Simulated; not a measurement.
# HfSnO4: the cell at several levels of theory

How does the equilibrium cell of HfSnO4 built on the tetragonal host prototype depend on the functional? It is relaxed with PBE, r2SCAN and PBEsol. This is a trial cell built on a prototype, not taken from a measured structure, and it needn't be the compound's ground state.

Code: an electronic-structure code. PAW datasets, plane waves, zero pressure. All values are calculated for a non-magnetic cell, which may be hypothetical.

**1. The cell**

This is the cell as the run starts from it, not yet at rest; its lengths are not the crystal's.

The symmetry is P-4m2 (No. 115, tetragonal); a = 3.383 Å, c = 4.918 Å in the conventional setting, 9.38 Å³ an atom. Sn has 4 O at 1.95 Å; Hf has 4 O at 1.95 Å; O has 2 Sn at 1.95 Å; O has 2 Hf at 1.95 Å.

As a file:

Space group P-4m2 (No. 115). a = 3.383 Å, b = 3.383 Å, c = 4.918 Å, α = 90.00°, β = 90.00°, γ = 90.00°
| atom | site | symmetry | x | y | z |
| --- | --- | --- | --- | --- | --- |
| Sn | 1c | -4m2 | 0.5000 | 0.5000 | 0.5000 |
| Hf | 1a | -4m2 | 0.0000 | 0.0000 | 0.0000 |
| O | 2g | 2mm. | 0.5000 | 0.0000 | 0.6972 |
| O | 2g | 2mm. | 0.0000 | 0.5000 | 0.8028 |

**2. Relaxation with PBE**

Input file input.yaml:

```yaml
crystal:
  lattice:
    - [3.38335293, 0.0, 0.0]
    - [0.0, 3.38335293, 0.0]
    - [0.0, 0.0, 4.91796984]
  atoms:
    - { symbol: Sn, position: [0.5, 0.5, 0.5] }
    - { symbol: Hf, position: [0.0, 0.0, 0.0] }
    - { symbol: O, position: [0.5, 0.0, 0.69720788] }
    - { symbol: O, position: [0.0, 0.5, 0.80279212] }
    - { symbol: O, position: [0.0, 0.5, 0.30279212] }
    - { symbol: O, position: [0.5, 0.0, 0.19720788] }
kpoints:
  mp_grid: { grid: [8, 8, 6] }
hamiltonian:
  xc: pbe
scf:
  occupations: { method: fermi_dirac, width: 0.02 }
relax:
  f_tol: 0.005
  cell: {}
```

On the command line:

```console
$ dft run input.yaml --threads 4 --pin off --max-ram 6451MiB --backend cpu --events-out ev --progress --plain --runs-dir out
```

The program printed:

```text
Warning: RAYON_NUM_THREADS=4 ignored (pool sized by the plan → 4); use --threads N
Engine: dft, aarch64-unknown-linux-gnu
Pseudopotentials: kind: paw
Pseudopotential: Sn, paw, valence charge 14, recommended cutoff 420 eV (normal), Sn.paw
Pseudopotential: Hf, paw, valence charge 26, recommended cutoff 420 eV (normal), Hf.paw
Pseudopotential: O, paw, valence charge 6, recommended cutoff 420 eV (normal), O.paw
Functional definition: PBE
  parameter kappa = 0.804
  parameter beta = 0.06672455060314922
  exchange = pbe_x(kappa = kappa, mu = beta*pi^2/3)
  correlation = pbe_c(beta = beta)
Crystal: 6 atoms, lattice volume = 56.296 Å³
Basis set: ecut = 420 eV, 1089 PW (Γ), exchange–correlation on 48×48×72 points (8 copies of the dense FFT grid, shifted against one another)
Bands: 39, of which v1, the nominal top of the filled ones, is band 32 counted from 1 (31 counted from 0)
Symmetry: 8 space group operations
Space group: P-4m2 (ITA 115), of the structure as read, at distance tolerance 3.8e-5 Å
k-points: 60 of 384 (time reversal used)
Non-local potential: Sn, projectors of the file, l = 0: 2, l = 1: 2, l = 2: 2, l = 3: 2
Non-local potential: Hf, projectors of the file, l = 0: 3, l = 1: 2, l = 2: 2, l = 3: 3
Non-local potential: O, projectors of the file, l = 0: 2, l = 1: 2, l = 2: 1
PAW form: soft (Blöchl's): semilocal exchange-correlation on the pseudo side does not see the compensation charge
PAW one-centre angular grid: Sn, 590 points (default); XC on 64 Gauss nodes
PAW one-centre angular grid: Hf, 590 points (default); XC on 64 Gauss nodes
PAW one-centre angular grid: O, 110 points (default); XC on 64 Gauss nodes
Initial density: superposition of atomic densities (neutral atoms: chi_scale 0, normalization atom), corrected by the library's trained network
Initial wavefunctions: pseudopotential atomic-orbital guess
Functional: x = pbe(κ = 0.804, μ = 0.2195149727645171), c = pbe(β = 0.06672455060314922)
SCF iter   1: F=—  HF=-24017.823089 eV  |F-HF|=—  |Δ(HF+E_count)|=         —  Δρ=3.83e-3  dr2=3.94e-3  ethr=1.77e-3  ⟨swp⟩=6.0  Hψ=8926  notcnv=0  defer=1
preconditioner: auto → Resta (q_TF=auto, 2.787 Å⁻¹)  ε∞=4.9  [insulator: Δε(μ)=3.050 eV  Ē_g=19.774 eV  σ=0.020 eV  W_gap=1.00  n_scr=20 (ndim 8)  ℏωp=39.0 eV  f_vac=0.028  D(μ)=0.00/eV (n_scr^D=0)  ε∞_Penn≈4.9]
SCF iter   2: F=—  HF=-24017.822679 eV  |F-HF|=—  |Δ(HF+E_count)|=   4.10e-4  Δρ=2.13e-3  dr2=1.22e-3  ethr=6.15e-6  ⟨swp⟩=2.0  Hψ=4719  notcnv=0  defer=120
SCF iter   3: F=—  HF=-24017.823031 eV  |F-HF|=—  |Δ(HF+E_count)|=   3.52e-4  Δρ=6.59e-4  dr2=2.29e-4  ethr=1.91e-6  ⟨swp⟩=2.0  Hψ=4119  notcnv=0  defer=120
SCF iter   4: F=—  HF=-24017.822993 eV  |F-HF|=—  |Δ(HF+E_count)|=   3.77e-5  Δρ=1.83e-4  dr2=1.49e-5  ethr=3.58e-7  ⟨swp⟩=2.0  Hψ=3431  notcnv=0  defer=120
SCF iter   5: F=—  HF=-24017.822795 eV  |F-HF|=—  |Δ(HF+E_count)|=   1.98e-4  Δρ=6.31e-5  dr2=2.25e-6  ethr=2.33e-8  ⟨swp⟩=2.0  Hψ=3345  notcnv=0  defer=120
SCF iter   6: F=—  HF=-24017.822797 eV  |F-HF|=—  |Δ(HF+E_count)|=   2.19e-6  Δρ=3.11e-5  dr2=4.81e-7  ethr=3.52e-9  ⟨swp⟩=2.0  Hψ=4131  notcnv=0  defer=120
SCF iter   7: F=-24017.822797 eV  HF=-24017.822797 eV  |F-HF|=1.32e-8  |Δ(HF+E_count)|=   1.74e-7  Δρ=1.04e-5  dr2=5.81e-8  ethr=1.56e-10  ⟨swp⟩=3.6  Hψ=9919  notcnv=0
SCF 1 converged in 7 iterations: F = -24017.822797 eV  dr2 = 5.81e-8
relax step   1: F+E_penalty+E_count = -24017.82279697 eV  Δ(F+E_penalty+E_count) = +0.000e0 eV  max|allowed force component| = 7.954e-1 eV/Å  Δτ_max = 0.0000 Å  P = +65.849 GPa  Ω = 56.296 Å³  (7 SCF iters, dr2 threshold 1.00e-7 eV, accepted)
Crystal: 6 atoms, lattice volume = 64.064 Å³
Basis set: ecut = 420 eV, 1253 PW (Γ), exchange–correlation on 48×48×72 points (8 copies of the dense FFT grid, shifted against one another)
Initial density: handed on by an earlier stage of this run
Initial wavefunctions: those handed on with the density
iter 1 solved again at ethr=8.88e-4 eV; its pass at ethr=3.10e-3 eV (dr2=5.68e-1 eV) is discarded
SCF iter   1: F=—  HF=-24019.807223 eV  |F-HF|=—  |Δ(HF+E_count)|=         —  Δρ=2.79e-2  dr2=5.71e-1  ethr=8.88e-4  ⟨swp⟩=1.5  Hψ=13051  notcnv=0
preconditioner: auto → Resta (q_TF=auto, 2.728 Å⁻¹)  ε∞=4.8  [insulator: Δε(μ)=1.926 eV  Ē_g=18.830 eV  σ=0.020 eV  W_gap=1.00  n_scr=20 (ndim 8)  ℏωp=36.5 eV  f_vac=0.065  D(μ)=0.00/eV (n_scr^D=0)  ε∞_Penn≈4.8]
SCF iter   2: F=—  HF=-24019.660522 eV  |F-HF|=—  |Δ(HF+E_count)|=   1.47e-1  Δρ=9.41e-3  dr2=1.15e-1  ethr=8.88e-4  ⟨swp⟩=2.1  Hψ=3502  notcnv=0  defer=1
SCF iter   3: F=—  HF=-24019.631794 eV  |F-HF|=—  |Δ(HF+E_count)|=   2.87e-2  Δρ=4.20e-3  dr2=1.98e-2  ethr=1.80e-4  ⟨swp⟩=2.2  Hψ=4123  notcnv=0  defer=70
SCF iter   4: F=—  HF=-24019.629229 eV  |F-HF|=—  |Δ(HF+E_count)|=   2.56e-3  Δρ=1.93e-3  dr2=2.47e-3  ethr=3.10e-5  ⟨swp⟩=2.6  Hψ=4674  notcnv=0  defer=93
SCF iter   5: F=—  HF=-24019.629915 eV  |F-HF|=—  |Δ(HF+E_count)|=   6.86e-4  Δρ=9.39e-4  dr2=6.58e-4  ethr=3.86e-6  ⟨swp⟩=2.1  Hψ=3823  notcnv=0  defer=100
SCF iter   6: F=—  HF=-24019.630347 eV  |F-HF|=—  |Δ(HF+E_count)|=   4.32e-4  Δρ=3.59e-4  dr2=9.80e-5  ethr=1.03e-6  ⟨swp⟩=2.0  Hψ=4362  notcnv=0  defer=100
SCF iter   7: F=—  HF=-24019.630156 eV  |F-HF|=—  |Δ(HF+E_count)|=   1.91e-4  Δρ=2.16e-4  dr2=2.72e-5  ethr=1.53e-7  ⟨swp⟩=2.0  Hψ=3616  notcnv=0  defer=100
SCF iter   8: F=—  HF=-24019.630166 eV  |F-HF|=—  |Δ(HF+E_count)|=   1.01e-5  Δρ=6.39e-5  dr2=2.32e-6  ethr=4.25e-8  ⟨swp⟩=2.0  Hψ=3187  notcnv=0  defer=100
SCF iter   9: F=-24019.630169 eV  HF=-24019.630169 eV  |F-HF|=8.70e-8  |Δ(HF+E_count)|=   2.70e-6  Δρ=1.05e-5  dr2=5.32e-8  ethr=9.37e-10  ⟨swp⟩=5.6  Hψ=10291  notcnv=0
SCF 2 converged in 9 iterations: F = -24019.630169 eV  dr2 = 5.32e-8
relax step   2: F+E_penalty+E_count = -24019.63016916 eV  Δ(F+E_penalty+E_count) = -1.807e0 eV  max|allowed force component| = 2.629e-1 eV/Å  Δτ_max = 0.0139 Å  P = +16.137 GPa  Ω = 64.064 Å³  energy of the carried Pulay correction = -4.734e-2 eV  (9 SCF iters, dr2 threshold 6.00e-7 eV, accepted)
Crystal: 6 atoms, lattice volume = 67.250 Å³
Basis set: ecut = 420 eV, 1293 PW (Γ), exchange–correlation on 48×48×72 points (8 copies of the dense FFT grid, shifted against one another)
iter 1 solved again at ethr=9.90e-5 eV; its pass at ethr=3.10e-3 eV (dr2=6.34e-2 eV) is discarded
SCF iter   1: F=—  HF=-24019.832053 eV  |F-HF|=—  |Δ(HF+E_count)|=         —  Δρ=9.53e-3  dr2=6.37e-2  ethr=9.90e-5  ⟨swp⟩=2.4  Hψ=12299  notcnv=0
preconditioner: auto → Resta (q_TF=auto, 2.706 Å⁻¹)  ε∞=4.7  [insulator: Δε(μ)=1.776 eV  Ē_g=18.564 eV  σ=0.020 eV  W_gap=1.00  n_scr=20 (ndim 8)  ℏωp=35.7 eV  f_vac=0.054  D(μ)=0.00/eV (n_scr^D=0)  ε∞_Penn≈4.7]
SCF iter   2: F=—  HF=-24019.815505 eV  |F-HF|=—  |Δ(HF+E_count)|=   1.65e-2  Δρ=3.35e-3  dr2=1.27e-2  ethr=9.90e-5  ⟨swp⟩=2.1  Hψ=3466  notcnv=0
SCF iter   3: F=—  HF=-24019.812961 eV  |F-HF|=—  |Δ(HF+E_count)|=   2.54e-3  Δρ=1.59e-3  dr2=2.17e-3  ethr=1.99e-5  ⟨swp⟩=2.2  Hψ=4118  notcnv=0
SCF iter   4: F=—  HF=-24019.812475 eV  |F-HF|=—  |Δ(HF+E_count)|=   4.86e-4  Δρ=5.99e-4  dr2=3.47e-4  ethr=3.39e-6  ⟨swp⟩=2.1  Hψ=4097  notcnv=0
SCF iter   5: F=—  HF=-24019.812353 eV  |F-HF|=—  |Δ(HF+E_count)|=   1.22e-4  Δρ=3.61e-4  dr2=1.06e-4  ethr=5.42e-7  ⟨swp⟩=2.0  Hψ=4079  notcnv=0
SCF iter   6: F=—  HF=-24019.812437 eV  |F-HF|=—  |Δ(HF+E_count)|=   8.41e-5  Δρ=1.96e-4  dr2=2.19e-5  ethr=1.65e-7  ⟨swp⟩=2.0  Hψ=4239  notcnv=0
SCF iter   7: F=—  HF=-24019.812437 eV  |F-HF|=—  |Δ(HF+E_count)|=   2.32e-8  Δρ=6.32e-5  dr2=2.00e-6  ethr=3.43e-8  ⟨swp⟩=2.0  Hψ=3524  notcnv=0
SCF iter   8: F=-24019.812440 eV  HF=-24019.812440 eV  |F-HF|=4.49e-7  |Δ(HF+E_count)|=   2.51e-6  Δρ=2.09e-5  dr2=2.82e-7  ethr=9.37e-10  ⟨swp⟩=5.1  Hψ=9578  notcnv=0
SCF 3 converged in 8 iterations: F = -24019.812440 eV  dr2 = 2.82e-7
relax step   3: F+E_penalty+E_count = -24019.81244037 eV  Δ(F+E_penalty+E_count) = -1.823e-1 eV  max|allowed force component| = 2.062e-1 eV/Å  Δτ_max = 0.0231 Å  P = +3.323 GPa  Ω = 67.250 Å³  energy of the carried Pulay correction = -6.504e-2 eV  (8 SCF iters, dr2 threshold 6.00e-7 eV, accepted)
[... from here on, the SCF cycles and remarks between the steps are left out ...]
relax step   4: F+E_penalty+E_count = -24019.82472381 eV  Δ(F+E_penalty+E_count) = -1.228e-2 eV  max|allowed force component| = 1.113e-1 eV/Å  Δτ_max = 0.0188 Å  P = -0.280 GPa  Ω = 68.402 Å³  energy of the carried Pulay correction = -7.123e-2 eV  (7 SCF iters, dr2 threshold 6.00e-7 eV, accepted)
relax step   5: F+E_penalty+E_count = -24019.82409576 eV  Δ(F+E_penalty+E_count) = +6.281e-4 eV  max|allowed force component| = 1.801e-1 eV/Å  Δτ_max = 0.0437 Å  P = +1.204 GPa  Ω = 68.753 Å³  energy of the carried Pulay correction = -7.309e-2 eV  (7 SCF iters, dr2 threshold 6.00e-7 eV, accepted)
relax step   6: F+E_penalty+E_count = -24019.83136620 eV  Δ(F+E_penalty+E_count) = -7.270e-3 eV  max|allowed force component| = 3.149e-2 eV/Å  Δτ_max = 0.0246 Å  P = -0.338 GPa  Ω = 68.787 Å³  energy of the carried Pulay correction = -7.327e-2 eV  (6 SCF iters, dr2 threshold 6.00e-7 eV, accepted)
relax step   7: F+E_penalty+E_count = -24019.83216932 eV  Δ(F+E_penalty+E_count) = -8.031e-4 eV  max|allowed force component| = 1.307e-3 eV/Å  Δτ_max = 0.0024 Å  P = +0.009 GPa  Ω = 68.712 Å³  energy of the carried Pulay correction = -7.287e-2 eV  (4 SCF iters, dr2 threshold 6.00e-7 eV, accepted)
relax step   8: F+E_penalty+E_count = -24020.02406342 eV  Δ(F+E_penalty+E_count) = -1.919e-1 eV  max|allowed force component| = 2.728e-2 eV/Å  Δτ_max = 0.0000 Å  P = +3.557 GPa  Ω = 68.712 Å³  stress off target by 4.23e0 GPa  SCF on the basis re-selected at this cell (its energy is not comparable with the rows above)  (9 SCF iters)
relax step   9: F+E_penalty+E_count = -24020.03415463 eV  Δ(F+E_penalty+E_count) = -1.009e-2 eV  max|allowed force component| = 4.211e-2 eV/Å  Δτ_max = 0.0142 Å  P = +0.344 GPa  Ω = 70.042 Å³  energy of the carried Pulay correction = -6.998e-3 eV  (7 SCF iters, dr2 threshold 6.00e-7 eV, accepted)
relax step  10: F+E_penalty+E_count = -24020.03365929 eV  Δ(F+E_penalty+E_count) = +4.953e-4 eV  max|allowed force component| = 5.429e-2 eV/Å  Δτ_max = 0.0068 Å  P = +0.217 GPa  Ω = 70.187 Å³  energy of the carried Pulay correction = -7.810e-3 eV  (5 SCF iters, dr2 threshold 6.00e-7 eV, accepted)
relax step  11: F+E_penalty+E_count = -24020.03354551 eV  Δ(F+E_penalty+E_count) = +1.138e-4 eV  max|allowed force component| = 9.717e-4 eV/Å  Δτ_max = 0.0039 Å  P = +0.021 GPa  Ω = 70.267 Å³  energy of the carried Pulay correction = -8.272e-3 eV  (5 SCF iters, dr2 threshold 1.84e-7 eV, accepted)
relax step  12: F+E_penalty+E_count = -24020.04216994 eV  Δ(F+E_penalty+E_count) = -8.624e-3 eV  max|allowed force component| = 1.796e-3 eV/Å  Δτ_max = 0.0000 Å  P = +0.048 GPa  Ω = 70.267 Å³  stress off target by 1.17e-1 GPa  SCF on the basis re-selected at this cell (its energy is not comparable with the rows above)  (8 SCF iters)
relax step  13: F+E_penalty+E_count = -24020.04205637 eV  Δ(F+E_penalty+E_count) = +1.136e-4 eV  max|allowed force component| = 1.378e-4 eV/Å  Δτ_max = 0.0004 Å  P = +0.004 GPa  Ω = 70.294 Å³  energy of the carried Pulay correction = -1.252e-4 eV  (4 SCF iters, dr2 threshold 3.43e-8 eV, accepted)
iter 1 solved again at ethr=4.12e-8 eV; its pass at ethr=3.10e-3 eV (dr2=2.64e-5 eV) is discarded
SCF iter   1: F=—  HF=-24020.042174 eV  |F-HF|=—  |Δ(HF+E_count)|=         —  Δρ=4.34e-5  dr2=4.89e-8  ethr=4.12e-8  ⟨swp⟩=4.0  Hψ=15728  notcnv=0
preconditioner: auto → Resta (q_TF=auto, 2.686 Å⁻¹)  ε∞=4.6  [insulator: Δε(μ)=1.777 eV  Ē_g=18.386 eV  σ=0.020 eV  W_gap=1.00  n_scr=20 (ndim 8)  ℏωp=34.9 eV  f_vac=0.047  D(μ)=0.00/eV (n_scr^D=0)  ε∞_Penn≈4.6]
SCF iter   2: F=—  HF=-24020.042206 eV  |F-HF|=—  |Δ(HF+E_count)|=   3.20e-5  Δρ=2.20e-5  dr2=1.54e-8  ethr=7.65e-11  ⟨swp⟩=2.3  Hψ=4355  notcnv=0
SCF iter   3: F=—  HF=-24020.042210 eV  |F-HF|=—  |Δ(HF+E_count)|=   3.75e-6  Δρ=2.93e-6  dr2=4.98e-9  ethr=2.41e-11  ⟨swp⟩=2.0  Hψ=3006  notcnv=0
SCF iter   4: F=—  HF=-24020.042210 eV  |F-HF|=—  |Δ(HF+E_count)|=   3.44e-9  Δρ=1.41e-6  dr2=6.71e-10  ethr=7.78e-12  ⟨swp⟩=2.0  Hψ=3518  notcnv=0
SCF iter   5: F=—  HF=-24020.042210 eV  |F-HF|=—  |Δ(HF+E_count)|=   8.03e-9  Δρ=5.41e-7  dr2=1.05e-10  ethr=1.05e-12  ⟨swp⟩=2.0  Hψ=3494  notcnv=0
SCF iter   6: F=-24020.042210 eV  HF=-24020.042210 eV  |F-HF|=1.46e-11  |Δ(HF+E_count)|=   1.62e-9  Δρ=2.23e-7  dr2=1.61e-11  ethr=1.00e-12  ⟨swp⟩=5.0  Hψ=8953  notcnv=0
SCF 14 converged in 6 iterations: F = -24020.042210 eV  dr2 = 1.61e-11
relax step  14: F+E_penalty+E_count = -24020.04220984 eV  Δ(F+E_penalty+E_count) = -1.535e-4 eV  max|allowed force component| = 1.487e-4 eV/Å  Δτ_max = 0.0000 Å  P = +0.004 GPa  Ω = 70.294 Å³  stress off target by 8.13e-3 GPa  SCF on the basis re-selected at this cell (its energy is not comparable with the rows above)  (6 SCF iters)
basis re-selected at this cell: Δ(F+E_penalty+E_count) = -1.535e-4 eV, ΔP = +0.000 GPa vs the last step (what re-selecting the basis moved, of the pressure what is left beyond the Pulay correction that the steps carried, after the strain that the cell walked since its last selection, with what the two solves' SCF thresholds leave and, on support functions, any second-order correction that the steps lacked; it is no measure of the basis error at this ecutwfc). This SCF's stress stands 8.13e-3 GPa from its target on what of the cell is left free (relax.cell.stress_tol is 5.00e-2 GPa) and its largest allowed force component is 1.49e-4 eV/Å (relax.f_tol is 5.00e-3 eV/Å): within both
SCF converged after 6 iterations
Free energy (F): -24020.042210 eV
Harris-Foulkes:  -24020.042210 eV  (|F-HF|=1.46e-11)
Internal energy: -24020.042210 eV  (E = F + TS)
E sigma→0 (E₀):  -24020.042210 eV
Fermi energy:    12.708963 eV
--- Per-component energies (eV) ---
  E_band       = -71.417375
  E_kinetic    = 1309.892886
  E_local      = -7812.704156  (includes V_loc(G=0)·N_el)
  E_nonlocal   = -1080.462984
  E_hartree    = 3668.328428
  E_xc         = -974.607773
  E_vxc        = -735.812553  (∫ρ·V_xc dr)
  E_paw        = -11706.041056  (= ΣΔE_a)
  E_vpaw       = 911.002462  (= ΣTr[D̂ρ^β])
  E_aug_tail   = 0.009838  (compensation charges beyond the density's cutoff)
  E_ewald      = -7424.457393
  E_smearing   = -0.000000  (= −TS)
  E_closure    = 0.000000  (closes the sum)
  Σ components = -24020.042210   (vs F -24020.042210, Δ=0.00e0)
--- Forces (eV/Å), atoms counted from 1 ---
  atom   1  Sn     0.00000000    -0.00000000     0.00000000
  atom   2  Hf    -0.00000000     0.00000000    -0.00000000
  atom   3  O      0.00000000    -0.00000000     0.00014868
  atom   4  O      0.00000000    -0.00000000    -0.00001055
  atom   5  O      0.00000000    -0.00000000    -0.00014868
  atom   6  O      0.00000000    -0.00000000     0.00001055
  max |Σ_I F_I| component: 2.06e-16 eV/Å
--- Stress (GPa, compression-positive) ---
        0.002093       0.000000       0.000000
        0.000000       0.002093      -0.000000
        0.000000      -0.000000       0.008133
  P = ⅓ Tr σ = 0.0041 GPa (0.041 kbar)
--- Relaxed structure (11 steps of the walk, 11 accepted, 3 SCFs on fresh bases) ---
  F+E_penalty+E_count = -24020.04220984 eV   max|allowed force component| = 1.487e-4 eV/Å   (the final SCF, on the basis selected at the relaxed cell)
  cell:  # Å, volume = 70.2944 Å³
    - [3.5997042032658992, -1.875508456504998e-33, 8.336301293566482e-18]
    - [2.2049178737948278e-33, 3.5997042032658992, 2.2527353698530286e-33]
    - [1.2117470209917752e-17, 3.274528207862264e-33, 5.424842789603987]
  atoms:
    - { symbol: Sn, position: [0.5, 0.5, 0.5] }
    - { symbol: Hf, position: [-6.63565149648661e-33, -1.4823882306326313e-35, 3.2150017581401642e-19] }
    - { symbol: O, position: [0.5, -2.7098056855964485e-34, 0.6844231017256999] }
    - { symbol: O, position: [-7.570968482846987e-19, 0.5, 0.8215577280757809] }
    - { symbol: O, position: [-5.15800782921789e-19, 0.5, 0.3155768982742999] }
    - { symbol: O, position: [0.5, -2.958846908342732e-34, 0.17844227192421921] }
```

Wall time 39 s (4 threads of Arm Neoverse V2, shared host); peak memory 0.47 GiB.

The steps:

```csv
step,energy change (meV/atom),largest force (eV/Å),pressure (GPa),volume (Å³/atom)
1,0.0,0.7954,65.85,9.383
2,-301.2,0.2629,16.14,10.677
3,-331.6,0.2062,3.32,11.208
4,-333.7,0.1113,-0.28,11.400
5,-333.5,0.1801,1.20,11.459
6,-334.8,0.0315,-0.34,11.464
7,-334.9,0.0013,0.01,11.452
8,-366.9,0.0273,3.56,11.452
9,-368.6,0.0421,0.34,11.674
10,-368.5,0.0543,0.22,11.698
11,-368.5,0.0010,0.02,11.711
12,-369.9,0.0018,0.05,11.711
13,-369.9,0.0001,0.00,11.716
14,-369.9,0.0001,0.00,11.716
```

Steps 8, 12 solve the same cell on a plane-wave basis chosen anew, so the energy can jump there without a move.

The table lists every geometry solved, with passes on a fresh basis, whose energies don't compare exactly with the rows above.

|  | before | after | change |
| --- | --- | --- | --- |
| a (Å) | 3.383 | 3.600 | +6.39 % |
| c (Å) | 4.918 | 5.425 | +10.31 % |
| volume (Å³/atom) | 9.383 | 11.716 | +24.86 % |
| shortest distance (Å) | 1.950 | 2.044 | +4.80 % |
| space group | P-4m2 | P-4m2 | same |

(Part 1 of 3 ends here.)
